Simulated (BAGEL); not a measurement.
**Si2H5OF (SMILES O[SiH](F)[SiH3]): HF/STO-3G (density fitting with qzvpp-jkfit)**

What is the vertical singlet–triplet gap of Si2H5OF at HF/STO-3G (density fitting with qzvpp-jkfit)? 

The calculation is run with BAGEL 1.2.2.

5 further runs of the same task are left out: 2 that didn't finish, 3 set aside as unsound or not needed. Runs told in other sessions of the task aren't counted.

## 1. The system as given

Si2H5OF: 9 atoms, total charge 0, spin state singlet. SMILES: `O[SiH](F)[SiH3]`. The shape is that of a PBE0-D4/def2-TZVP optimisation. This is one conformer, not always the lowest.

Bond lengths: O1–Si2 1.636 Å, Si2–F3 1.603 Å, Si2–Si4 2.339 Å, O1–H5 0.959 Å, Si2–H6 1.488 Å, Si4–H7 1.487 Å, Si4–H8 1.487 Å, Si4–H9 1.486 Å. Some angles: O1–Si2–F3 110.2°, O1–Si2–Si4 106.9°, F3–Si2–Si4 109.3°, O1–Si2–H6 110.6°, F3–Si2–H6 105.0°, Si4–Si2–H6 114.9°, Si2–O1–H5 118.9°, Si2–Si4–H7 109.6°, Si2–Si4–H8 109.5°, Si2–Si4–H9 110.3°.

## 2. The energy at HF/STO-3G (density fitting with qzvpp-jkfit)

Input file hf.json:

```json
{ "bagel": [

{
  "title": "molecule",
  "basis": "sto-3g",
  "df_basis": "qzvpp-jkfit",
  "angstrom": true,
  "geometry": [
    { "atom": "O", "xyz": [      -0.392500,      -0.610800,       1.768100 ] },
    { "atom": "Si", "xyz": [      -0.831500,      -0.160600,       0.257700 ] },
    { "atom": "F", "xyz": [      -1.775600,       1.133800,       0.319400 ] },
    { "atom": "Si", "xyz": [       1.135000,       0.371100,      -0.891700 ] },
    { "atom": "H", "xyz": [      -1.050500,      -1.005600,       2.343000 ] },
    { "atom": "H", "xyz": [      -1.664600,      -1.215400,      -0.380600 ] },
    { "atom": "H", "xyz": [       0.798700,       0.860600,      -2.255200 ] },
    { "atom": "H", "xyz": [       1.981700,      -0.845200,      -1.013900 ] },
    { "atom": "H", "xyz": [       1.887800,       1.425600,      -0.163800 ] }
  ]
},

{
  "title": "hf"
},

{
  "title": "print",
  "file": "orbitals.molden",
  "orbitals": true
}

]}
```

Run with:

```sh
BAGEL_NUM_THREADS=1 BAGEL hf.json > hf.out
```

Output:

```text
* using 1 threads per process

  ===============================================================
  ===============================================================

  *** Geometry ***

  { "atom" : "O", "xyz" : [     -0.741718,     -1.154245,      3.341225 ] },
  { "atom" : "Si", "xyz" : [     -1.571307,     -0.303490,      0.486982 ] },
  { "atom" : "F", "xyz" : [     -3.355398,      2.142571,      0.603579 ] },
  { "atom" : "Si", "xyz" : [      2.144839,      0.701277,     -1.685069 ] },
  { "atom" : "H", "xyz" : [     -1.985157,     -1.900309,      4.427628 ] },
  { "atom" : "H", "xyz" : [     -3.145638,     -2.296773,     -0.719230 ] },
  { "atom" : "H", "xyz" : [      1.509324,      1.626298,     -4.261710 ] },
  { "atom" : "H", "xyz" : [      3.744870,     -1.597197,     -1.915993 ] },
  { "atom" : "H", "xyz" : [      3.567425,      2.693994,     -0.309537 ] },

  Number of auxiliary basis functions:      500

  Since a DF basis is specified, we compute 2- and 3-index integrals:
    o Being stored without compression. Storage requirement is 0.004 GB

  Number of basis functions:       33
  Number of electrons      :       50

    * METHOD: MOLECULE                             0.17

  *** RHF ***

  === Nuclear Repulsion ===
   227.8364539957

      * DIIS with orbital gradients will be used.

  === RHF iteration (sto-3g) ===
      0       -745.93450025          0.01472057           0.02
      1       -746.02490716          0.00296256           0.02
      2       -746.02883766          0.00075176           0.02
      3       -746.02925716          0.00013480           0.02
      4       -746.02927022          0.00003636           0.02
      5       -746.02927137          0.00000394           0.02
      6       -746.02927138          0.00000091           0.02
      7       -746.02927138          0.00000024           0.02
      8       -746.02927138          0.00000006           0.02
      9       -746.02927138          0.00000001           0.02
     10       -746.02927138          0.00000000           0.02
    * SCF iteration converged.

    * Permanent dipole moment:
           (    0.151769,     0.396399,     0.123333) a.u.

    * METHOD: HF                                   0.33

    * METHOD: PRINT                                0.00

  ===============================================================
```

It took 0.64 s on 1 thread of Arm Neoverse V2, shared host.

## 3. The triplet, same level

Input file input.json:

```json
{ "bagel" : [

{
  "title" : "molecule",
  "basis" : "sto-3g",
  "df_basis" : "qzvpp-jkfit",
  "angstrom" : true,
  "geometry" : [
    { "atom" : "O", "xyz" : [      -0.392500,      -0.610800,       1.768100 ] },
    { "atom" : "Si", "xyz" : [      -0.831500,      -0.160600,       0.257700 ] },
    { "atom" : "F", "xyz" : [      -1.775600,       1.133800,       0.319400 ] },
    { "atom" : "Si", "xyz" : [       1.135000,       0.371100,      -0.891700 ] },
    { "atom" : "H", "xyz" : [      -1.050500,      -1.005600,       2.343000 ] },
    { "atom" : "H", "xyz" : [      -1.664600,      -1.215400,      -0.380600 ] },
    { "atom" : "H", "xyz" : [       0.798700,       0.860600,      -2.255200 ] },
    { "atom" : "H", "xyz" : [       1.981700,      -0.845200,      -1.013900 ] },
    { "atom" : "H", "xyz" : [       1.887800,       1.425600,      -0.163800 ] }
  ]
},

{
  "title" : "uhf",
  "nopen" : 2
},

{
  "title" : "print",
  "file" : "orbitals.molden",
  "orbitals" : true
}

]}
```

Run with:

```sh
BAGEL_NUM_THREADS=1 BAGEL input.json > input.out
```

Output:

```text
* using 1 threads per process

  ===============================================================
  ===============================================================

  *** Geometry ***

  { "atom" : "O", "xyz" : [     -0.741718,     -1.154245,      3.341225 ] },
  { "atom" : "Si", "xyz" : [     -1.571307,     -0.303490,      0.486982 ] },
  { "atom" : "F", "xyz" : [     -3.355398,      2.142571,      0.603579 ] },
  { "atom" : "Si", "xyz" : [      2.144839,      0.701277,     -1.685069 ] },
  { "atom" : "H", "xyz" : [     -1.985157,     -1.900309,      4.427628 ] },
  { "atom" : "H", "xyz" : [     -3.145638,     -2.296773,     -0.719230 ] },
  { "atom" : "H", "xyz" : [      1.509324,      1.626298,     -4.261710 ] },
  { "atom" : "H", "xyz" : [      3.744870,     -1.597197,     -1.915993 ] },
  { "atom" : "H", "xyz" : [      3.567425,      2.693994,     -0.309537 ] },

  Number of auxiliary basis functions:      500

  Since a DF basis is specified, we compute 2- and 3-index integrals:
    o Being stored without compression. Storage requirement is 0.004 GB

  Number of basis functions:       33
  Number of electrons      :       50

    * METHOD: MOLECULE                             0.17

  *** Open-shell HF ***

  === Nuclear Repulsion ===
   227.8364539957

      * DIIS with orbital gradients will be used.

  === UHF iteration (sto-3g) ===
      0       -745.51405251          0.03088181           0.05
      1       -745.65459034          0.01141692           0.05
      2       -745.67784429          0.00333447           0.05
      3       -745.68381097          0.00194906           0.05
      4       -745.68827393          0.00079603           0.05
      5       -745.68922901          0.00030687           0.05
      6       -745.68937872          0.00010654           0.05
      7       -745.68939980          0.00005157           0.05
      8       -745.68940401          0.00002334           0.05
      9       -745.68940514          0.00000960           0.05
     10       -745.68940536          0.00000405           0.05
     11       -745.68940541          0.00000177           0.05
     12       -745.68940542          0.00000061           0.05
     13       -745.68940542          0.00000035           0.05
     14       -745.68940542          0.00000015           0.05
     15       -745.68940542          0.00000005           0.05
     16       -745.68940542          0.00000003           0.05
     17       -745.68940542          0.00000002           0.05
     18       -745.68940542          0.00000001           0.04
    * SCF iteration converged.

    * S^2 (UHF) is 2.0077

    * Permanent dipole moment:
           (    0.251274,     0.312788,     0.044211) a.u.

    * METHOD: UHF                                  0.96

    * METHOD: PRINT                                0.00

  ===============================================================
```

Wall time 1.3 s (1 thread of Arm Neoverse V2, shared host).

## 4. Summary of results

Level: HF/STO-3G (density fitting with qzvpp-jkfit).

```
                                        quantity          value
                           singlet: total energy  -746.02927 Eh
                          singlet: dipole moment         1.12 D
                            singlet: HOMO energy       -8.45 eV
                            singlet: LUMO energy       10.59 eV
                          singlet: HOMO–LUMO gap       19.03 eV
                           triplet: total energy  -745.68941 Eh
                          triplet: dipole moment         1.03 D
                                   triplet: ⟨S²⟩          2.008
vertical energy of the triplet above the singlet       9.248 eV
```

**Reading.** At this shape the triplet lies 9.25 eV (213 kcal/mol) above the singlet. In a minimal basis such a difference can be off by several eV, whatever the method.
